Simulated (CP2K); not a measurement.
# C3H5BF (SMILES B/C(C)=[C]\F) at GFN2-xTB

Aim: the energy change on altering one bond length of C3H5BF at GFN2-xTB, from 2 runs. 

The calculation is run with CP2K 2026.2.

2 further runs of the same task are left out: 2 that didn't finish.

## 1. The system as given

C3H5BF: 10 atoms, total charge 0, spin state doublet. As SMILES, `B/C(C)=[C]\F`. The shape is that of a GFN2-xTB optimisation.

Bond lengths: B1–C2 1.551 Å, C2–C3 1.508 Å, C2–C4 1.320 Å, C4–F5 1.320 Å, B1–H6 1.168 Å, B1–H7 1.166 Å, C3–H8 1.088 Å, C3–H9 1.088 Å, C3–H10 1.089 Å. Some angles: B1–C2–C3 119.9°, B1–C2–C4 120.3°, C3–C2–C4 119.9°, C2–C4–F5 130.6°, C2–B1–H6 118.1°, C2–B1–H7 120.1°, C2–C3–H8 109.9°, C2–C3–H9 111.3°, C2–C3–H10 109.8°, H6–B1–H7 121.8°.

## 2. Energy and gradient at GFN2-xTB

molecule.xyz

```xyz
10

B     -1.062160     0.959350     0.178240
C      0.052760    -0.007950    -0.299240
C      0.813000    -0.832980     0.708100
C      0.331060    -0.120270    -1.584640
F     -0.188700     0.490240    -2.633240
H     -1.307660     0.995800     1.319280
H     -1.633350     1.619080    -0.595010
H      0.121410    -1.447630     1.281320
H      1.540360    -1.478420     0.221070
H      1.333270    -0.177230     1.404110
```

run.inp

```
&GLOBAL
  PROJECT run
  RUN_TYPE ENERGY_FORCE
  PRINT_LEVEL MEDIUM
&END GLOBAL

&FORCE_EVAL
  METHOD QS
  &DFT
    MULTIPLICITY 2
    UNRESTRICTED_KOHN_SHAM T
    &QS
      METHOD XTB
      EPS_DEFAULT 1.0E-10
      &XTB
        GFN_TYPE TBLITE
        &TBLITE
          METHOD GFN2
        &END TBLITE
        CHECK_ATOMIC_CHARGES F
      &END XTB
    &END QS
    &POISSON
      PERIODIC NONE
      POISSON_SOLVER ANALYTIC
    &END POISSON
    &SCF
      SCF_GUESS ATOMIC
      EPS_SCF 1.0E-07
      MAX_SCF 150
      ADDED_MOS 8
      &DIAGONALIZATION
        ALGORITHM STANDARD
      &END DIAGONALIZATION
      &MIXING
        METHOD DIRECT_P_MIXING
        ALPHA 0.4
      &END MIXING
      &SMEAR ON
        METHOD FERMI_DIRAC
        ELECTRONIC_TEMPERATURE [K] 300
      &END SMEAR
    &END SCF
    &PRINT
      &MOMENTS
        PERIODIC F
        REFERENCE COM
        MAX_MOMENT 1
      &END MOMENTS
      &MO ON
        ENERGIES T
        OCCUPATION_NUMBERS T
        NDIGITS 6
        &EACH
          QS_SCF 0
        &END EACH
        ADD_LAST NUMERIC
      &END MO
      &HIRSHFELD OFF
      &END HIRSHFELD
    &END PRINT
  &END DFT
  &SUBSYS
    &CELL
      ABC 11.2 11.1 12
      PERIODIC NONE
    &END CELL
    &TOPOLOGY
      COORD_FILE_NAME molecule.xyz
      COORD_FILE_FORMAT XYZ
      &CENTER_COORDINATES
      &END CENTER_COORDINATES
    &END TOPOLOGY
  &END SUBSYS
  &PRINT
    &FORCES ON
    &END FORCES
  &END PRINT
&END FORCE_EVAL
```

Run with:

```
$ OMP_NUM_THREADS=1 cp2k.psmp -i run.inp -o run.out
```

The log of the run:

```text
CP2K| version string:                                       CP2K version 2026.2
[...]
 GLOBAL| Method name                                                        CP2K
[...]
 GLOBAL| Run type                                                   ENERGY_FORCE
[...]
                             - Atoms:                                         10
[...]
                             - Spherical basis functions:                     25
[...]
 Number of electrons:                                                         14
[...]
  *** SCF run converged in    18 steps ***
[...]
  Fermi energy:                                                -0.34060302217913
[...]
 TB_DIPOLE| Moment [Debye]          0.42212804      -0.59498619       1.72066748
 TB_DIPOLE| Derivative [a.u.]       0.00000000       0.00000000       0.00000000
[...]
 ENERGY| Total FORCE_EVAL ( QS ) energy [hartree]            -14.813254330817536
 FORCES| Atomic forces [hartree/bohr]
 FORCES|   Atom     x               y               z               |f|
 FORCES|      1  6.15292940E-05 -2.83666230E-04  5.04628755E-04   5.82153385E-04
 FORCES|      2 -9.96215610E-04  6.12256714E-04  2.08372847E-03   2.38939912E-03
 FORCES|      3  4.30370995E-04 -3.15950240E-04 -8.54291109E-04   1.00740113E-03
 FORCES|      4  1.03555642E-03 -7.25402257E-04 -5.90348233E-04   1.39538402E-03
 FORCES|      5 -1.56322209E-04  1.98785367E-04 -1.00841610E-03   1.03964190E-03
 FORCES|      6 -6.49898610E-05  2.62014891E-04 -1.60921821E-04   3.14279044E-04
 FORCES|      7 -1.22239090E-04  1.02416204E-04  4.92888408E-05   1.66915738E-04
 FORCES|      8  1.92185013E-04  1.67809465E-04 -2.36512187E-04   3.47898132E-04
 FORCES|      9 -2.18505737E-04  1.58806919E-04  4.03648802E-04   4.85692032E-04
 FORCES|     10 -1.61369213E-04 -1.77070832E-04 -1.90805423E-04   3.06269182E-04
 FORCES| Sum     4.56720165E-17  4.55093862E-17 -1.03188942E-16
 FORCES| Total atomic force                                       1.21675778E-16
[...]
```

Wall time 0.5 s (1 thread of Arm Neoverse N1, shared host); peak memory 0.14 GiB.

## 3. The distorted shape, same level

molecule.xyz

```xyz
10

B     -0.750312     0.593054     0.807383
C      0.364608    -0.374246     0.329903
C      1.124848    -1.199276     1.337243
C      0.642908    -0.486566    -0.955497
F     -0.188700     0.490240    -2.633240
H     -0.995812     0.629504     1.948423
H     -1.321502     1.252784     0.034133
H      0.433258    -1.813926     1.910463
H      1.852208    -1.844716     0.850213
H      1.645118    -0.543526     2.033253
```

run.inp

```
&GLOBAL
   PROJECT run
   RUN_TYPE ENERGY_FORCE
   PRINT_LEVEL MEDIUM
&END GLOBAL

&FORCE_EVAL
   METHOD QS
   &DFT
      CHARGE 0
      MULTIPLICITY 2
      UKS T
      &QS
         METHOD XTB
         EPS_DEFAULT 1.0E-10
         &XTB
            GFN_TYPE TBLITE
            &TBLITE
               METHOD GFN2
            &END TBLITE
            CHECK_ATOMIC_CHARGES F
         &END XTB
      &END QS
      &POISSON
         PERIODIC NONE
         POISSON_SOLVER ANALYTIC
      &END POISSON
      &SCF
         SCF_GUESS ATOMIC
         EPS_SCF 1.0E-07
         MAX_SCF 150
         ADDED_MOS 8
         &DIAGONALIZATION
            ALGORITHM STANDARD
         &END DIAGONALIZATION
         &MIXING
            METHOD DIRECT_P_MIXING
            ALPHA 0.4
         &END MIXING
         &SMEAR ON
            METHOD FERMI_DIRAC
            ELECTRONIC_TEMPERATURE [K] 300
         &END SMEAR
      &END SCF
      &PRINT
         &MOMENTS
            PERIODIC F
            REFERENCE COM
            MAX_MOMENT 1
         &END MOMENTS
         &MO ON
            ENERGIES T
            OCCUPATION_NUMBERS T
            NDIGITS 6
            &EACH
               QS_SCF 0
            &END EACH
            ADD_LAST NUMERIC
         &END MO
         &HIRSHFELD OFF
         &END HIRSHFELD
      &END PRINT
   &END DFT
   &SUBSYS
      &CELL
         ABC [angstrom] 11.2 11.1 12.7
         PERIODIC NONE
      &END CELL
      &TOPOLOGY
         COORD_FILE_NAME molecule.xyz
         COORD_FILE_FORMAT XYZ
         &CENTER_COORDINATES
         &END CENTER_COORDINATES
      &END TOPOLOGY
   &END SUBSYS
   &PRINT
      &FORCES ON
      &END FORCES
   &END PRINT
&END FORCE_EVAL
```

Run with:

```
$ OMP_NUM_THREADS=1 cp2k.psmp -i run.inp > run.out 2>&1
```

The log of the run:

```text
CP2K| version string:                                       CP2K version 2026.2
[...]
 GLOBAL| Method name                                                        CP2K
[...]
 GLOBAL| Run type                                                   ENERGY_FORCE
[...]
                             - Atoms:                                         10
[...]
                             - Spherical basis functions:                     25
[...]
 Number of electrons:                                                         14
[...]
  *** SCF run converged in    94 steps ***
[...]
  Fermi energy:                                                -0.40162818928088
[...]
 TB_DIPOLE| Moment [Debye]          0.70279260      -1.31781785       5.59704225
 TB_DIPOLE| Derivative [a.u.]       0.00000000       0.00000000       0.00000000
[...]
 ENERGY| Total FORCE_EVAL ( QS ) energy [hartree]            -14.711573897440779
 FORCES| Atomic forces [hartree/bohr]
 FORCES|   Atom     x               y               z               |f|
 FORCES|      1 -4.99227182E-03  5.03948810E-03 -5.04837216E-03   8.70662274E-03
 FORCES|      2  9.64293881E-03 -5.21216641E-03 -3.43752238E-02   3.60805898E-02
 FORCES|      3  1.99118163E-03 -1.92416645E-03  1.41730236E-03   3.11062161E-03
 FORCES|      4 -2.38046473E-02  2.24229296E-02  4.17682511E-04   3.27050985E-02
 FORCES|      5  1.61280404E-02 -1.98102417E-02  3.96152361E-02   4.71373132E-02
 FORCES|      6  1.80157350E-03 -1.41654845E-03 -4.77746600E-04   2.34105070E-03
 FORCES|      7  7.91126328E-04 -7.74975212E-04  8.55324318E-04   1.39930237E-03
 FORCES|      8 -1.22641425E-03  2.41762313E-04 -1.39353145E-03   1.87202319E-03
 FORCES|      9 -1.27882789E-04  1.03937620E-04  1.94042697E-04   2.54577306E-04
 FORCES|     10 -2.03644487E-04  1.32998061E-03 -1.20471400E-03   1.80600535E-03
 FORCES| Sum    -1.62142435E-16  3.27429056E-17  1.68918698E-16
 FORCES| Total atomic force                                       2.36422913E-16
[...]
```

Run time: 0.83 s. Hardware: 1 thread of Arm Neoverse N1, shared host; peak memory 0.14 GiB.

## 4. Summary of results

At GFN2-xTB:

| quantity | value |
| --- | --- |
| first shape: total energy | -14.81325 Eh |
| first shape: dipole moment (from atomic charges alone) | 1.87 D |
| first shape: HOMO energy (highest over α and β) | -9.64 eV |
| first shape: LUMO energy (lowest over α and β) | -8.90 eV |
| first shape: largest force on an atom | 0.123 eV/Å |
| distorted shape: total energy | -14.71157 Eh |
| distorted shape: dipole moment (from atomic charges alone) | 5.79 D |
| distorted shape: HOMO energy (highest over α and β) | -11.21 eV |
| distorted shape: LUMO energy (lowest over α and β) | -10.65 eV |
| distorted shape: largest force on an atom | 2.424 eV/Å |
| energy change with the C4–F5 bond stretched from 1.320 to 2.112 Å | 2.767 eV |

**Reading.** With the C4–F5 bond stretched from 1.320 to 2.112 Å the energy rises by 2.77 eV (267 kJ/mol). The dipole (first shape) comes from point charges on the atoms alone, without atomic dipoles, so it is partial. The dipole (distorted shape) comes from point charges on the atoms alone, without atomic dipoles, so it is partial.
